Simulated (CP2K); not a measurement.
# A workflow on C2H9AlN− (SMILES [H][Al-]([H])([H])[N](C)C)

Aim: a structure relaxation (singlet C2H9AlN−, GFN1-xTB), then energy and gradient (doublet [C2H9AlN]2−, GFN1-xTB), then a structure relaxation (doublet [C2H9AlN]2−, GFN1-xTB) of C2H9AlN. 

The results are computed with CP2K 2026.2.

4 further runs of the same task are left out: 1 that didn't finish, 3 set aside as unsound or not needed.

### 1 The structure to begin with

C2H9AlN−: 13 atoms, total charge -1, spin state singlet. As SMILES, `[H][Al-]([H])([H])[N](C)C`. Geometry: a GFN2-xTB relaxation, a rough one for these elements and not checked as a minimum. The run starts from this shape.

Bond lengths: Al1–N2 1.861 Å, N2–C3 1.431 Å, N2–C4 1.431 Å, C3–H5 1.108 Å, C3–H6 1.089 Å, C3–H7 1.108 Å, C4–H8 1.090 Å, C4–H9 1.108 Å, C4–H10 1.108 Å, Al1–H11 1.619 Å, Al1–H12 1.620 Å, Al1–H13 1.621 Å. Some angles: Al1–N2–C3 124.3°, Al1–N2–C4 123.6°, C3–N2–C4 112.1°, N2–Al1–H11 106.6°, N2–Al1–H12 106.8°, N2–Al1–H13 110.1°, N2–C3–H5 112.3°, N2–C3–H6 108.0°, N2–C3–H7 112.6°, N2–C4–H8 108.1°.

### 2 A structure relaxation at GFN1-xTB (run 1)

mol.inp reads:

```
&GLOBAL
    PROJECT mol
    RUN_TYPE GEO_OPT
    PRINT_LEVEL LOW
&END GLOBAL

&FORCE_EVAL
    METHOD QS
    &DFT
        CHARGE -1
        &QS
            METHOD XTB
            EPS_DEFAULT 1.0E-10
            &XTB
                GFN_TYPE 1
                CHECK_ATOMIC_CHARGES F
            &END XTB
        &END QS
        &POISSON
            PERIODIC NONE
            POISSON_SOLVER ANALYTIC
        &END POISSON
        &SCF
            SCF_GUESS ATOMIC
            EPS_SCF 1.0E-06
            MAX_SCF 100
            ADDED_MOS 2
            &DIAGONALIZATION
                ALGORITHM STANDARD
            &END DIAGONALIZATION
            &MIXING
                METHOD BROYDEN_MIXING
                ALPHA 0.4
                NBUFFER 8
            &END MIXING
            &SMEAR ON
                METHOD FERMI_DIRAC
                ELECTRONIC_TEMPERATURE [K] 300
            &END SMEAR
        &END SCF
        &PRINT
            &MOMENTS
                PERIODIC F
                REFERENCE COM
                MAX_MOMENT 1
            &END MOMENTS
            &MULLIKEN OFF
            &END MULLIKEN
            &HIRSHFELD OFF
            &END HIRSHFELD
        &END PRINT
    &END DFT
    &SUBSYS
        &CELL
            ABC 13.6 12.7 13.9
            PERIODIC NONE
        &END CELL
        &COORD
            Al    -0.007890    -0.012360    -1.765390
            N      0.008280     0.007780     0.095470
            C      1.052250    -0.552190     0.898440
            C     -1.044170     0.560890     0.891540
            H      1.510480     0.195830     1.574790
            H      1.823450    -0.934350     0.230510
            H      0.697130    -1.384190     1.538670
            H     -1.788880     0.986590     0.219430
            H     -1.539410    -0.197980     1.529660
            H     -0.684590     1.360190     1.569240
            H      1.539520    -0.030040    -2.242060
            H     -0.780480     1.329460    -2.240210
            H     -0.785690    -1.329620    -2.300110
        &END COORD
        &TOPOLOGY
            &CENTER_COORDINATES
            &END CENTER_COORDINATES
        &END TOPOLOGY
    &END SUBSYS
&END FORCE_EVAL

&MOTION
    &GEO_OPT
        OPTIMIZER LBFGS
        MAX_ITER 100
        MAX_FORCE 4.5E-04
        RMS_FORCE 3.0E-04
    &END GEO_OPT
    &PRINT
        &TRAJECTORY
            &EACH
                GEO_OPT 1
            &END EACH
        &END TRAJECTORY
        &FORCES ON
            &EACH
                GEO_OPT 1
            &END EACH
        &END FORCES
        &RESTART OFF
        &END RESTART
        &RESTART_HISTORY OFF
        &END RESTART_HISTORY
    &END PRINT
&END MOTION
```

On the command line:

```console
$ OMP_NUM_THREADS=1 cp2k.psmp mol.inp > mol.out
```

Log:

```text
CP2K| version string:                                       CP2K version 2026.2
[...]
 GLOBAL| Method name                                                        CP2K
[...]
 GLOBAL| Run type                                                        GEO_OPT
[...]
                             - Atoms:                                         13
[...]
                             - Spherical basis functions:                     39
[...]
 Number of electrons:                                                         26
[...]
     1 NoMix/Diag. 0.40E+00    0.0     0.51973155       -13.6872895336 -1.37E+01
[...]
  *** SCF run converged in    32 steps ***
[...]
 ENERGY| Total FORCE_EVAL ( QS ) energy [hartree]            -13.779721031194908
[...]
 OPT| Step number                                                              1
[...]
 OPT| Total energy [hartree]                                      -13.7814208290
[...]
 OPT| Step number                                                             26
[...]
 OPT| Total energy [hartree]                                      -13.7836966998
[...]
 OPT| Step number                                                             27
[...]
 OPT| Total energy [hartree]                                      -13.7837106047
[...]
 ***                    GEOMETRY OPTIMIZATION COMPLETED                      ***
[...]
    18 Broy./Diag. 0.40E+00    0.0     0.00000044       -13.7837010255  3.74E-07
  *** SCF run converged in    18 steps ***
[...]
  Fermi energy:                                                 0.00222289302536
[...]
 TB_DIPOLE| Moment [Debye]         -0.00522593      -0.02011323       3.89595420
 TB_DIPOLE| Derivative [a.u.]       0.00000000       0.00000000       0.00000000
 ENERGY| Total FORCE_EVAL ( QS ) energy [hartree]            -13.783701025477308
[...]
```

Run time: 1.7 s. Hardware: 1 thread of Arm Neoverse V1, shared host.

Step by step:

```csv
step,energy from the first frame kept (eV),largest force (eV/Å)
1,0.0000,0.7225
3,-0.0374,0.2047
5,-0.0469,0.1238
7,-0.0537,0.1464
9,-0.0566,0.0534
11,-0.0581,0.1388
13,-0.0588,0.0297
15,-0.0598,0.0629
17,-0.0600,0.0227
19,-0.0603,0.0502
21,-0.0607,0.0276
23,-0.0613,0.0354
25,-0.0618,0.0388
27,-0.0623,0.0248
28,-0.0620,0.0248
```

After the run. Bond lengths: Al1–N2 1.953 Å, N2–C3 1.467 Å, N2–C4 1.467 Å, C3–H5 1.105 Å, C3–H6 1.097 Å, C3–H7 1.105 Å, C4–H8 1.097 Å, C4–H9 1.105 Å, C4–H10 1.105 Å, Al1–H11 1.589 Å, Al1–H12 1.590 Å, Al1–H13 1.599 Å. Some angles: Al1–N2–C3 125.1°, Al1–N2–C4 124.0°, C3–N2–C4 109.3°, N2–Al1–H11 104.9°, N2–Al1–H12 104.9°, N2–Al1–H13 109.3°, N2–C3–H5 112.2°, N2–C3–H6 109.1°, N2–C3–H7 112.7°, N2–C4–H8 109.1°.

### 3 Doublet [C2H9AlN]2−: energy and gradient at GFN1-xTB (run 2)

gas.inp reads:

```
&GLOBAL
  PROJECT gas
  RUN_TYPE ENERGY_FORCE
  PRINT_LEVEL MEDIUM
&END GLOBAL
&FORCE_EVAL
  METHOD QUICKSTEP
  &DFT
    CHARGE -2
    MULTIPLICITY 2
    UKS T
    &QS
      METHOD XTB
      EPS_DEFAULT 1.0E-10
      &XTB
        GFN_TYPE 1
        CHECK_ATOMIC_CHARGES F
      &END XTB
    &END QS
    ! cluster boundary conditions
    &POISSON
      PERIODIC NONE
      POISSON_SOLVER ANALYTIC
    &END POISSON
    ! SCF settings
    &SCF
      SCF_GUESS ATOMIC
      EPS_SCF 1.0E-06
      MAX_SCF 30
      &OT ON
        MINIMIZER DIIS
        PRECONDITIONER FULL_ALL
      &END OT
      &OUTER_SCF
        EPS_SCF 1.0E-06
        MAX_SCF 8
      &END OUTER_SCF
    &END SCF
    &PRINT
      &MOMENTS
        PERIODIC F
        REFERENCE COM
        MAX_MOMENT 1
      &END MOMENTS
      &MO_CUBES
        NLUMO 5
        NHOMO -1
        WRITE_CUBE F
      &END MO_CUBES
      &HIRSHFELD OFF
      &END HIRSHFELD
    &END PRINT
  &END DFT
  &SUBSYS
    &CELL
      ABC [angstrom] 13.7 12.7 14
      PERIODIC NONE
    &END CELL
    &COORD
      Al     6.773111     6.349537     5.446632
      N      6.849215     6.473728     7.394665
      C      7.851460     5.818080     8.242386
      C      5.738027     6.940244     8.231145
      H      8.301470     6.515248     8.972070
      H      8.658024     5.428970     7.608921
      H      7.435538     4.971402     8.817703
      H      4.969384     7.387875     7.589257
      H      5.264337     6.124006     8.806011
      H      6.057165     7.706919     8.960644
      H      8.291762     6.311359     4.979092
      H      5.998582     7.658432     4.983623
      H      5.987221     5.020211     5.032411
    &END COORD
    &TOPOLOGY
      &CENTER_COORDINATES
      &END CENTER_COORDINATES
    &END TOPOLOGY
  &END SUBSYS
  ! extra output
  &PRINT
    &FORCES ON
    &END FORCES
  &END PRINT
&END FORCE_EVAL
```

On the command line:

```console
$ OMP_NUM_THREADS=1 cp2k.psmp -i gas.inp -o gas.out
```

Log:

```text
CP2K| version string:                                       CP2K version 2026.2
[...]
 GLOBAL| Method name                                                        CP2K
[...]
 GLOBAL| Run type                                                   ENERGY_FORCE
[...]
                             - Atoms:                                         13
[...]
                             - Spherical basis functions:                     39
[...]
 Number of electrons:                                                         14
[...]
     1 OT DIIS     0.15E+00    0.0     0.03437995       -13.5266092890 -1.35E+01
[...]
    13 OT DIIS     0.15E+00    0.0     0.00000089       -13.6453933424 -1.20E-09
  *** SCF run converged in    13 steps ***
[...]
 TB_DIPOLE| Moment [Debye]          0.09566339       0.13526423       1.18500916
 TB_DIPOLE| Derivative [a.u.]       0.00000000       0.00000000       0.00000000
[...]
 ENERGY| Total FORCE_EVAL ( QS ) energy [hartree]            -13.645393342625733
 FORCES| Atomic forces [hartree/bohr]
 FORCES|   Atom     x               y               z               |f|
 FORCES|      1  3.63205112E-03  5.45878212E-03  4.17785767E-03   7.77461203E-03
 FORCES|      2  7.77610126E-04  1.12422593E-03 -7.01769012E-03   7.14958293E-03
 FORCES|      3 -3.34615324E-03  1.85748909E-03  1.53718834E-03   4.12431269E-03
 FORCES|      4  3.61884982E-03 -1.70890091E-03  2.08874628E-03   4.51434130E-03
 FORCES|      5  2.98742829E-03 -1.72621533E-03  3.33133021E-03   4.79607216E-03
 FORCES|      6  1.22821517E-02 -6.87318954E-03 -2.46681592E-03   1.42890576E-02
 FORCES|      7  3.23813185E-03 -2.26471995E-03  2.88315263E-03   4.89152567E-03
 FORCES|      8 -1.28125050E-02  6.36893298E-03 -2.95849645E-03   1.46108279E-02
 FORCES|      9 -3.70781356E-03  1.44769860E-03  2.74422019E-03   4.83471375E-03
 FORCES|     10 -3.15350037E-03  1.43551858E-03  3.18916501E-03   4.70914553E-03
 FORCES|     11  1.61192232E-02 -5.86406563E-03 -2.43272998E-03   1.73243989E-02
 FORCES|     12 -1.31855248E-02  1.03558870E-02 -2.40647625E-03   1.69379334E-02
 FORCES|     13 -6.44994915E-03 -9.61144296E-03 -2.66945160E-03   1.18788742E-02
[...]
```

It took 0.6 s on 1 thread of Arm Neoverse V1, shared host.

### 4 Doublet [C2H9AlN]2−: a structure relaxation at GFN1-xTB (run 3)

run.inp reads:

```
&force_eval
 method QUICKSTEP
 &dft
  charge -2
  multiplicity 2
  uks T
  &qs
   method XTB
   eps_default 1.0E-10
   &xtb
    gfn_type 1
    check_atomic_charges F
   &end
  &end
  &poisson
   periodic NONE
   poisson_solver ANALYTIC
  &end
  &scf
   scf_guess ATOMIC
   eps_scf 1.0E-06
   max_scf 30
   &ot ON
    minimizer DIIS
    preconditioner FULL_ALL
   &end
   &outer_scf
    eps_scf 1.0E-06
    max_scf 8
   &end
  &end
  &print
   &moments
    periodic F
    reference COM
    max_moment 1
   &end
   &mulliken OFF
   &end
   &hirshfeld OFF
   &end
  &end
 &end
 &subsys
  &cell
   abc [angstrom] 13.7 12.7 14
   periodic NONE
  &end
  &coord
   Al     6.773111     6.349537     5.446632
   N      6.849215     6.473728     7.394665
   C      7.851460     5.818080     8.242386
   C      5.738027     6.940244     8.231145
   H      8.301470     6.515248     8.972070
   H      8.658024     5.428970     7.608921
   H      7.435538     4.971402     8.817703
   H      4.969384     7.387875     7.589257
   H      5.264337     6.124006     8.806011
   H      6.057165     7.706919     8.960644
   H      8.291762     6.311359     4.979092
   H      5.998582     7.658432     4.983623
   H      5.987221     5.020211     5.032411
  &end
  &topology
   &center_coordinates
   &end
  &end
 &end
&end

&motion
 &geo_opt
  optimizer LBFGS
  max_iter 100
  max_force 4.5E-04
  rms_force 3.0E-04
 &end
 &print
  &trajectory
   &each
    geo_opt 1
   &end
  &end
  &forces ON
   &each
    geo_opt 1
   &end
  &end
  &restart OFF
  &end
  &restart_history OFF
  &end
 &end
&end

&global
 project run
 run_type GEO_OPT
 print_level LOW
&end
```

On the command line:

```console
$ OMP_NUM_THREADS=1 cp2k.psmp -i run.inp > run.out 2>&1
```

Log:

```text
CP2K| version string:                                       CP2K version 2026.2
 CP2K| Input file name                                                   run.inp

[... 121 lines left out ...]
 TB_DIPOLE| Derivative [a.u.]       0.00000000       0.00000000       0.00000000
[... 270 lines left out ...]
 TB_DIPOLE| Ref. Point [Bohr]      12.95643916      12.15287848      13.14574691
[... 246 lines left out ...]
 TB_DIPOLE| Derivative [a.u.]       0.00000000       0.00000000       0.00000000
[... 268 lines left out ...]
  outer SCF iter =    1 RMS gradient =   0.52E-06 energy =        -13.7286553447
[... 266 lines left out ...]
  Core Hamiltonian energy:                                    -14.23776426147575
[... 222 lines left out ...]
 OPT| Convergence limit for maximum gradient                        0.0004500000
[... 252 lines left out ...]
 TB_DIPOLE| Derivative [a.u.]       0.00000000       0.00000000       0.00000000
[... 281 lines left out ...]
  Step     Update method      Time    Convergence         Total energy    Change
[... 243 lines left out ...]
  outer SCF loop FAILED to converge after    9 iterations or  270 steps
[... 5 lines left out ...]
 *  \___/     SCF run NOT converged. To continue the calculation regardless,   *
 *    |             please set the keyword IGNORE_CONVERGENCE_FAILURE.         *
[... 3 lines left out ...]
 *******************************************************************************

 ===== Routine Calling Stack =====

            8 scf_env_do_scf
            7 qs_energies
            6 qs_forces
            5 cp_eval_at
            4 cp_opt_gopt_step
            3 geoopt_lbfgs
            2 cp_geo_opt
            1 CP2K

Program received signal SIGABRT: Process abort signal.

Backtrace for this error:
#0  0x5c852ed0f957 in ???
#1  0x5c854f5c4cac in __pthread_kill_implementation
#2  0x5c854f56bfb7 in raise
#3  0x5c854f555d37 in abort
#4  0x5c852f3e2d83 in ???
#5  0x5c852f3e4297 in ???
#6  0x5c85302b99ab in ???
#7  0x5c85302c3c7b in ???
#8  0x5c853013555b in ???
#9  0x5c852efc4d13 in ???
#10  0x5c852edba0cf in ???
#11  0x5c853088f98b in ???
#12  0x5c853087c777 in ???
#13  0x5c853088abc3 in ???
#14  0x5c853087b537 in ???
#15  0x5c853088ed83 in ???
#16  0x5c852f696f57 in ???
#17  0x5c852f699d0b in ???
#18  0x5c852edb0db3 in ???
#19  0x5c852edaef13 in ???
#20  0x5c854f556573 in __libc_start_call_main
#21  0x5c854f556657 in __libc_start_main_impl
#22  0x5c852edaf06f in ???
#23  0xffffffffffffffff in ???
```

Run time: 9.6 s. Hardware: 1 thread of Arm Neoverse V1, shared host.

No converged result was reached.

### 5 What came out

| quantity | value |
| --- | --- |
| run 1, GFN1-xTB: total energy at the end | -13.78370 Eh |
| run 1, GFN1-xTB: dispersion energy | -10.14 kJ/mol |
| doublet [C2H9AlN]2−, run 2: total energy | -13.64539 Eh |
| doublet [C2H9AlN]2−, run 2: HOMO energy (highest over α and β) | 6.46 eV |
| doublet [C2H9AlN]2−, run 2: dispersion energy | -10.14 kJ/mol |
| doublet [C2H9AlN]2−, run 2: largest force on an atom | 0.891 eV/Å |
| doublet [C2H9AlN]2−, run 3 | no result (not converged) |

**Reading.** The optimisation (run 1, GFN1-xTB) took 27 steps and changed the energy by -0.108 eV. The HOMO (doublet [C2H9AlN]2−, run 2) lies at positive energy, 6.46 eV: the electron is unbound at this level or held by a compact basis; values depend on the basis. 1 of the 3 runs did not end normally.
